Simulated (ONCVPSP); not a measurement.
**Ni: generating and testing an ONCV potential**

Aim: build the potential from the settings below, then test how well it stands in for the atom: other configurations, scattering, ghost states and the plane-wave cutoff that it needs.

Method: ONCVPSP 4.0.1.1 (patched build), PBE, scalar-relativistic.

## 1. The design

The settings as typed:

| Quantity | Value |
| --- | --- |
| element | nickel (Ni, Z = 28) |
| type | optimised norm-conserving Vanderbilt (ONCV) |
| frozen core | [Ne] |
| valence charge | 18 |
| reference configuration | 3s2 3p6 3d8 4s2 |
| partial waves | 3s+4s: rc 1.40 bohr, ncon 3, nbas 7, qcut 10.3 1/bohr, 2 projectors; 3p: rc 1.10 bohr, ncon 3, nbas 6, qcut 11.4 1/bohr, 2 projectors, debl 1 Ha; 3d: rc 1.10 bohr, ncon 4, nbas 9, qcut 13.5 1/bohr, local |
| local potential | the d channel |
| core correction | Teter function, fcfact 5, rcfact 1.2 |

An earlier all-electron run gives the scale for the radii.

All-electron outer shells of the reference configuration (PBE, scalar-relativistic, ld1.x):

```csv
shell,level (eV),outermost node (bohr),outermost maximum (bohr)
2p,-844.68,–,0.16
3s,-111.06,0.30,0.64
3p,-71.39,0.27,0.65
3d,-8.87,–,0.63
4s,-5.64,0.92,2.24
4p,-1.22,1.00,3.17
```

## 2. The generation run

File Ni.dat:

```
# ATOM AND REFERENCE CONFIGURATION
# atsym  z   nc   nv     iexc    psfile
  Ni 28.00    3    4        4      upf
#
#   n    l    f
    1    0    2.00
    2    0    2.00
    2    1    6.00
    3    0    2.00
    3    1    6.00
    3    2    8.00
    4    0    2.00
#
# PSEUDOPOTENTIAL AND OPTIMIZATION
# lmax
    2
#
#   l,   rc,      ep,       ncon, nbas, qcut
    0    1.40    0.00    3    7   10.30
    1    1.10    0.00    3    6   11.40
    2    1.10    0.00    4    9   13.50
#
# LOCAL POTENTIAL
# lloc, lpopt,  rc(5),   dvloc0
    2    5    1.10    0.00
#
# VANDERBILT-KLEINMAN-BYLANDER PROJECTORs
# l, nproj, debl
    0    2    3.50
    1    2    1.00
    2    0    1.50
#
# MODEL CORE CHARGE
# icmod, fcfact, rcfact
    3    5.00    1.20
#
# LOG DERIVATIVE ANALYSIS
# epsh1, epsh2, depsh
   -6.00    5.00    0.04
#
# OUTPUT GRID
# rlmax, drl
    6.00    0.01
#
# TEST CONFIGURATIONS
# ncnf
    4
# nvcnf
#   n    l    f
    4
    3    0    2.00
    3    1    6.00
    3    2    8.00
    4    0    1.00
#
    4
    3    0    2.00
    3    1    6.00
    3    2    8.00
    4    0    0.00
#
    4
    3    0    2.00
    3    1    6.00
    3    2    7.00
    4    0    0.00
#
    5
    3    0    2.00
    3    1    6.00
    3    2    7.00
    4    0    2.00
    4    1    1.00
#
```

On the command line:

```console
$ oncvpsp.x < Ni.dat > Ni.out
```

What the program wrote to Ni.out (without the consistency checks and plot data):

```text
ONCVPSP  (Optimized Norm-Conservinng Vanderbilt PSeudopotential)
scalar-relativistic version 4.0.1.1, modified

#   n    l    f        energy (Ha)
    1    0    2.00    -3.0179302E+02
    2    0    2.00    -3.6081658E+01
    2    1    6.00    -3.1041524E+01
    3    0    2.00    -4.0813551E+00
    3    1    6.00    -2.6234603E+00
    3    2    8.00    -3.2611809E-01
    4    0    2.00    -2.0737762E-01

Reference configufation results
  iterations    31
  all-electron total energy (Ha)   -1.52053716D+03

Begin loop to  construct optimized pseudo wave functions
and semi-local pseudopoentials for all angular momenta

Calculating optimized projector #   1

 for l=   0

    Fraction of norm inside rc  0.975688
    Optimizing pswf for qcut=  10.29 a_B^-1,  ecut=  52.90 Ha
    Residual kinetic energy error=  7.02D-08 Ha

    Energy error per electron        Cutoff
         Ha          eV             Ha
         0.01000     0.27211       11.71
         0.00100     0.02721       28.64
         0.00010     0.00272       36.68
         0.00001     0.00027       42.53

Calculating optimized projector #   2

 for l=   0

    Fraction of norm inside rc  0.060351
    Optimizing pswf for qcut=  10.29 a_B^-1,  ecut=  52.90 Ha
    Residual kinetic energy error=  3.48D-08 Ha

    Energy error per electron        Cutoff
         Ha          eV             Ha
         0.01000     0.27211        8.36
         0.00100     0.02721       22.42
         0.00010     0.00272       33.38
         0.00001     0.00027       40.91

WARNING wellstate: negative energy specified for n= 4 l=  1
WARNING scattering state with energy  0.25000000
WARNING will be used for the first projector

   Wellstate for l =  1  n =  4
     eigenvalue =   0.2500
     asymptotic potential =   0.7500
     half-point radius =  3.1628

Calculating optimized projector #   1

 for l=   1

    Fraction of norm inside rc  0.853706
    Optimizing pswf for qcut=  11.40 a_B^-1,  ecut=  64.93 Ha
    Residual kinetic energy error=  2.80D-07 Ha

    Energy error per electron        Cutoff
         Ha          eV             Ha
         0.01000     0.27211       32.75
         0.00100     0.02721       41.71
         0.00010     0.00272       49.45
         0.00001     0.00027       56.01

Calculating optimized projector #   2

 for l=   1

    Fraction of norm inside rc  0.043306
    Optimizing pswf for qcut=  11.40 a_B^-1,  ecut=  64.93 Ha
    Residual kinetic energy error=  6.25D-08 Ha

    Energy error per electron        Cutoff
         Ha          eV             Ha
         0.01000     0.27211       24.47
         0.00100     0.02721       34.42
         0.00010     0.00272       43.05
         0.00001     0.00027       50.27

Calculating optimized projector #   1

 for l=   2

    Fraction of norm inside rc  0.666695
    Optimizing pswf for qcut=  13.48 a_B^-1,  ecut=  90.91 Ha
    Residual kinetic energy error=  1.47D-05 Ha

    Energy error per electron        Cutoff
         Ha          eV             Ha
         0.01000     0.27211       63.26
         0.00100     0.02721       74.61
         0.00010     0.00272       83.43
         0.00001     0.00027      105.42

Construct Vanderbilt / Kleinmman-Bylander projectors

B matrix Hermiticity error, ll=   0
   1   2    4.1052E-04

  Orthonormal projector coefficients  6.6791E+01  1.2607E+01

B matrix Hermiticity error, ll=   1
   1   2    3.4832E-04

  Orthonormal projector coefficients  9.7513E+00 -4.0453E+00

Model core correction analysis
  based on d2Exc/dn_idn_j

d2excae - all-electron derivatives

   -4.366262D-02   -4.047965D-02   -2.932659D-02   -1.880464D-03
   -4.047985D-02   -3.883720D-02   -2.894607D-02   -2.235711D-03
   -2.932700D-02   -2.894630D-02   -2.657990D-02   -6.554948D-03
   -1.880311D-03   -2.235406D-03   -6.553522D-03   -3.205955D-02

d2excps - pseudofunction derivatives with no core correction

   -5.310181D-02   -4.138030D-02   -3.118518D-02   -2.638889D-03
   -4.138189D-02   -3.970118D-02   -3.188730D-02   -2.297669D-03
   -3.118585D-02   -3.188748D-02   -2.834112D-02   -6.569476D-03
   -2.639094D-03   -2.297364D-03   -6.568051D-03   -3.210667D-02

rms 2nd derivative error    2.737973E-03

rmatch, rhocmatch    0.3690   65.2776

Teter function model core charge with specified parameters

d2excps - pseudofunction derivatives with core correction

   -4.125966D-02   -3.876803D-02   -3.057105D-02   -1.882214D-03
   -3.876803D-02   -3.864702D-02   -3.155621D-02   -2.130856D-03
   -3.057120D-02   -3.155638D-02   -2.824387D-02   -6.527889D-03
   -1.882050D-03   -2.130545D-03   -6.526464D-03   -3.205850D-02

rms 2nd derivative error    1.396082E-03

Pseudoatom total energy -169.440178

Diagnostic tests using Vanderbilt-Kleinman-Bylander pseudopotentials
  1 or more projectors used as specified by nproj input data

   l    rcore       rmatch      e in        delta e   norm test  slope test

   0   1.4009017   1.4434361  -4.0813551   0.0000058   1.0001716   1.0001451
   0   1.4009017   1.4434361  -0.2073776   0.0000045   1.0000383   1.0000231

   1   1.1027788   1.1362616  -2.6234603  -0.0000272   1.0002437   1.0002607
   1   1.1027788   1.1362616   0.2500000   0.0000194   1.0002918   1.0002918

   2   1.1027788   1.1362616  -0.3261181  -0.0000034   0.9999988   1.0000098

 Testing for bound ghosts
   n   l    E NL Schr. Eq   E Basis Diag.   E Cutoff

   1   0       -4.081349       -4.081293     97.20
   2   0       -0.207373       -0.116203     97.20

   2   1       -2.623488       -2.623351    127.68

 Testing for highly-localized positive-energy ghosts
       l    <radius>/rc     E Basis Diag.   E Cutoff

       0        0.536622       78.101576     97.20  WARNING - GHOST(+)

Test configuration 0

   n   l     f        eae           eps        diff
   1   0  2.0000 -301.79302479
   2   0  2.0000  -36.08165790
   2   1  6.0000  -31.04152425
   3   0  2.0000   -4.08135507   -4.08134927    5.80D-06
   3   1  6.0000   -2.62346029   -2.62348752   -2.72D-05
   3   2  8.0000   -0.32611809   -0.32612145   -3.36D-06
   4   0  2.0000   -0.20737762   -0.20737309    4.53D-06

    Total energies and differences
      AE_ref= -1.52053716D+03  AE_tst= -1.52053716D+03  dif=  0.00D+00
      PS_ref= -1.69440178D+02  PS_tst= -1.69440178D+02  dif=  5.68D-14
      PSP excitation error= -5.68D-14

Test configuration 1

   n   l     f        eae           eps        diff
   1   0  2.0000 -302.12970706
   2   0  2.0000  -36.41105929
   2   1  6.0000  -31.37153017
   3   0  2.0000   -4.41610021   -4.41603303    6.72D-05
   3   1  6.0000   -2.95872329   -2.95861984    1.03D-04
   3   2  8.0000   -0.65871516   -0.65882555   -1.10D-04
   4   0  1.0000   -0.48450941   -0.48446872    4.07D-05

    Total energies and differences
      AE_ref= -1.52053716D+03  AE_tst= -1.52019455D+03  dif=  3.43D-01
      PS_ref= -1.69440178D+02  PS_tst= -1.69097541D+02  dif=  3.43D-01
      PSP excitation error= -2.58D-05

Test configuration 2

   n   l     f        eae           eps        diff
   1   0  2.0000 -302.52322818
   2   0  2.0000  -36.79354193
   2   1  6.0000  -31.75492161
   3   0  2.0000   -4.80484065   -4.80500312   -1.62D-04
   3   1  6.0000   -3.34774717   -3.34763049    1.17D-04
   3   2  8.0000   -1.04241554   -1.04278439   -3.69D-04

    Total energies and differences
      AE_ref= -1.52053716D+03  AE_tst= -1.51955692D+03  dif=  9.80D-01
      PS_ref= -1.69440178D+02  PS_tst= -1.68459918D+02  dif=  9.80D-01
      PSP excitation error= -1.80D-05

Test configuration 3

   n   l     f        eae           eps        diff
   1   0  2.0000 -303.27509033
   2   0  2.0000  -37.56643301
   2   1  6.0000  -32.52586860
   3   0  2.0000   -5.53382286   -5.54023517   -6.41D-03
   3   1  6.0000   -4.06840434   -4.07224702   -3.84D-03
   3   2  7.0000   -1.72953876   -1.73134182   -1.80D-03

    Total energies and differences
      AE_ref= -1.52053716D+03  AE_tst= -1.51818005D+03  dif=  2.36D+00
      PS_ref= -1.69440178D+02  PS_tst= -1.67081811D+02  dif=  2.36D+00
      PSP excitation error= -1.25D-03

Test configuration 4

   n   l     f        eae           eps        diff
   1   0  2.0000 -302.10576411
   2   0  2.0000  -36.42177835
   2   1  6.0000  -31.37902253
   3   0  2.0000   -4.38657161   -4.39067959   -4.11D-03
   3   1  6.0000   -2.92183820   -2.92452304   -2.68D-03
   3   2  7.0000   -0.59568835   -0.59613720   -4.49D-04
   4   0  2.0000   -0.29677667   -0.29691635   -1.40D-04
   4   1  1.0000   -0.09620227   -0.09621245   -1.02D-05

    Total energies and differences
      AE_ref= -1.52053716D+03  AE_tst= -1.52014964D+03  dif=  3.88D-01
      PS_ref= -1.69440178D+02  PS_tst= -1.69052332D+02  dif=  3.88D-01
      PSP excitation error= -3.23D-04
```

Run time: 4.4 s. Hardware: 1 thread of Neoverse-N1, shared host.

The projector energies used in the p channel were -2.623, 0.250 Ha; the program set a typed value aside.

Partial waves on a coarse radial grid (AE all-electron, PS pseudo):

| r (bohr) | 3p AE | 3p PS |
| --- | --- | --- |
| 0.070 | -0.4536 | 0.0401 |
| 0.140 | -0.6349 | 0.1542 |
| 0.210 | -0.3791 | 0.3247 |
| 0.280 | 0.0554 | 0.5269 |
| 0.350 | 0.4828 | 0.7332 |
| 0.420 | 0.8203 | 0.9183 |
| 0.490 | 1.0479 | 1.0630 |
| 0.560 | 1.1747 | 1.1571 |
| 0.630 | 1.2208 | 1.1986 |
| 0.700 | 1.2085 | 1.1926 |
| 0.770 | 1.1574 | 1.1491 |
| 0.840 | 1.0822 | 1.0791 |
| 0.910 | 0.9945 | 0.9937 |
| 0.980 | 0.9018 | 0.9017 |
| 1.050 | 0.8095 | 0.8094 |
| 1.120 | 0.7209 | 0.7207 |
| 1.190 | 0.6379 | 0.6377 |
| 1.260 | 0.5616 | 0.5614 |
| 1.330 | 0.4923 | 0.4922 |
| 1.400 | 0.4301 | 0.4300 |
| 1.470 | 0.3747 | 0.3746 |
| 1.540 | 0.3256 | 0.3256 |
| 1.610 | 0.2824 | 0.2823 |
| 1.680 | 0.2445 | 0.2445 |
| 1.750 | 0.2114 | 0.2113 |
| 1.820 | 0.1825 | 0.1825 |

Densities times 4π (e/bohr³); a dash where the program caps the true core:

| r (bohr) | pseudo valence | true core | model core |
| --- | --- | --- | --- |
| 0.070 | 19.78 | – | 301.5 |
| 0.210 | 36.29 | – | 157.7 |
| 0.350 | 61.55 | 89.37 | 39.2 |
| 0.490 | 68.64 | 8.414 | 3.423 |
| 0.630 | 52.17 | 0.7319 | 0.01763 |
| 0.770 | 31.18 | 0.06235 | 0.005398 |
| 0.910 | 16.97 | 0.005362 | 8.656e-05 |
| 1.050 | 9.217 | 0.0004656 | 7.918e-05 |
| 1.190 | 5.121 | 4.092e-05 | 3.227e-05 |
| 1.330 | 2.964 | 3.658e-06 | 0 |
| 1.470 | 1.815 | 3.477e-07 | 0 |
| 1.610 | 1.18 | 0 | 0 |
| 1.750 | 0.8116 | 0 | 0 |

## 3. The configuration tests of the same run

Excitation and ionisation energies from 3s2 3p6 3d8 4s2, with the error of the potential.

```csv
valence configuration,charge,ΔE all-electron (eV),error AE − PS (meV)
3s2 3p6 3d8 4s1,+1,9.323,-0.7
3s2 3p6 3d8 4s0,+2,26.674,-0.5
3s2 3p6 3d7 4s0,+3,64.140,-34
3s2 3p6 3d7 4s2 4p1,0,10.545,-8.8
```

## 4. Does it scatter like the atom?

Taken from the files of the generation run. The phase is arctan(r·R′/R) of the radial function R, unwrapped, with energies in Ha. A pole is an energy at which the radial function vanishes at the test radius. The pseudo phase is shifted by a multiple of π to meet the all-electron one at the reference energy. Levels narrower than the energy grid can be missing from the poles. The last column is the largest difference on the grid between −0.5 and +0.5 Ha.

| channel | radius (bohr) | reference (Ha) | poles AE | poles PS | window around the reference with phases within 0.05 rad (Ha) | largest difference near zero (rad) |
| --- | --- | --- | --- | --- | --- | --- |
| s | 1.42 | -0.21 | -3.79 | -3.79 | the whole range | 0.001 |
| p | 1.12 | -2.62 | -1.10 | -1.10 | below 4.8 | 0.000 |
| d | 1.12 | -0.33 | 1.27 | 1.42 | below 2.4 | 0.007 |

Phases (rad) along the scan:

| E (Ha) | d AE | d PS | s AE | s PS |
| --- | --- | --- | --- | --- |
| -5.96 | 1.206 | 1.217 | 1.199 | 1.200 |
| -5.40 | 1.177 | 1.190 | 1.106 | 1.107 |
| -4.84 | 1.141 | 1.155 | 0.811 | 0.812 |
| -4.28 | 1.093 | 1.111 | -0.976 | -0.976 |
| -3.72 | 1.028 | 1.049 | -1.599 | -1.599 |
| -3.16 | 0.932 | 0.959 | -1.746 | -1.746 |
| -2.60 | 0.781 | 0.814 | -1.833 | -1.832 |
| -2.04 | 0.512 | 0.554 | -1.910 | -1.909 |
| -1.48 | 0.024 | 0.063 | -1.998 | -1.998 |
| -0.92 | -0.614 | -0.603 | -2.117 | -2.117 |
| -0.36 | -1.068 | -1.068 | -2.301 | -2.301 |
| 0.20 | -1.320 | -1.316 | -2.613 | -2.613 |
| 0.76 | -1.472 | -1.460 | -3.120 | -3.119 |
| 1.32 | -1.579 | -1.557 | -3.674 | -3.671 |
| 1.88 | -1.664 | -1.630 | -4.045 | -4.042 |
| 2.44 | -1.742 | -1.691 | -4.259 | -4.256 |
| 3.00 | -1.822 | -1.748 | -4.389 | -4.385 |
| 3.56 | -1.914 | -1.804 | -4.474 | -4.471 |
| 4.12 | -2.032 | -1.865 | -4.535 | -4.531 |
| 4.68 | -2.201 | -1.935 | -4.582 | -4.577 |

## 5. Plane-wave cutoff and ghosts

Read off the output, the cutoffs (Ha) at which the residual kinetic energy of the hardest occupied pseudo-wave falls to 1 and 0.1 mHa per electron: 75 Ha and 83 Ha.

The program's own ghost test: no bound ghost flagged; GHOST(+) flagged for s at 2125.3 eV.

Cutoff (Ha) at which the first wave of each channel reaches a given error (Ha per electron):

| error | s | p | d |
| --- | --- | --- | --- |
| 1.0e-02 | 11.7 | 32.8 | 63.3 |
| 3.2e-03 | 22.6 | 37.4 | 69.3 |
| 1.0e-03 | 28.6 | 41.7 | 74.6 |
| 3.2e-04 | 32.8 | 45.7 | 79.3 |
| 1.0e-04 | 36.7 | 49.4 | 83.4 |
| 3.2e-05 | 39.8 | 52.6 | 87.8 |
| 1.0e-05 | 42.5 | 56.0 | 105.4 |

## 6. Results

| quantity | value |
| --- | --- |
| cutoffs for 1 and 0.1 mHa per electron, occupied waves | 75 Ha and 83 Ha |
| bound ghosts | none found |
| GHOST(+) flags | none at low energy (1 near or above the test basis's cutoff) |
| largest test error (AE − PS) | -34 meV, for 3s2 3p6 3d7 4s0 |
| largest phase difference near zero energy, channels read | 0.007 rad |
| rms error of d²Exc/dn², without and with the model core | 2.74 and 1.40 mHa |
| projector energies reset by the program | p: -2.623, 0.250 Ha |

By total energies transferability is fair: the largest error is 34 meV on 64.1 eV, for 3s2 3p6 3d7 4s0. That test lies far up in energy; among those under 40 eV, nearer to bonding, the largest error is 8.8 meV. It counts as very hard, with 75 Ha needed at the looser tolerance. At the looser tolerance the 3d wave is the slowest; 3p needs 42 Ha. The program's ghost test flags no bound state. Near zero energy the phases of the channels with partial waves agree within 0.007 rad. These are tests on the free atom; a crystal test is still owed.
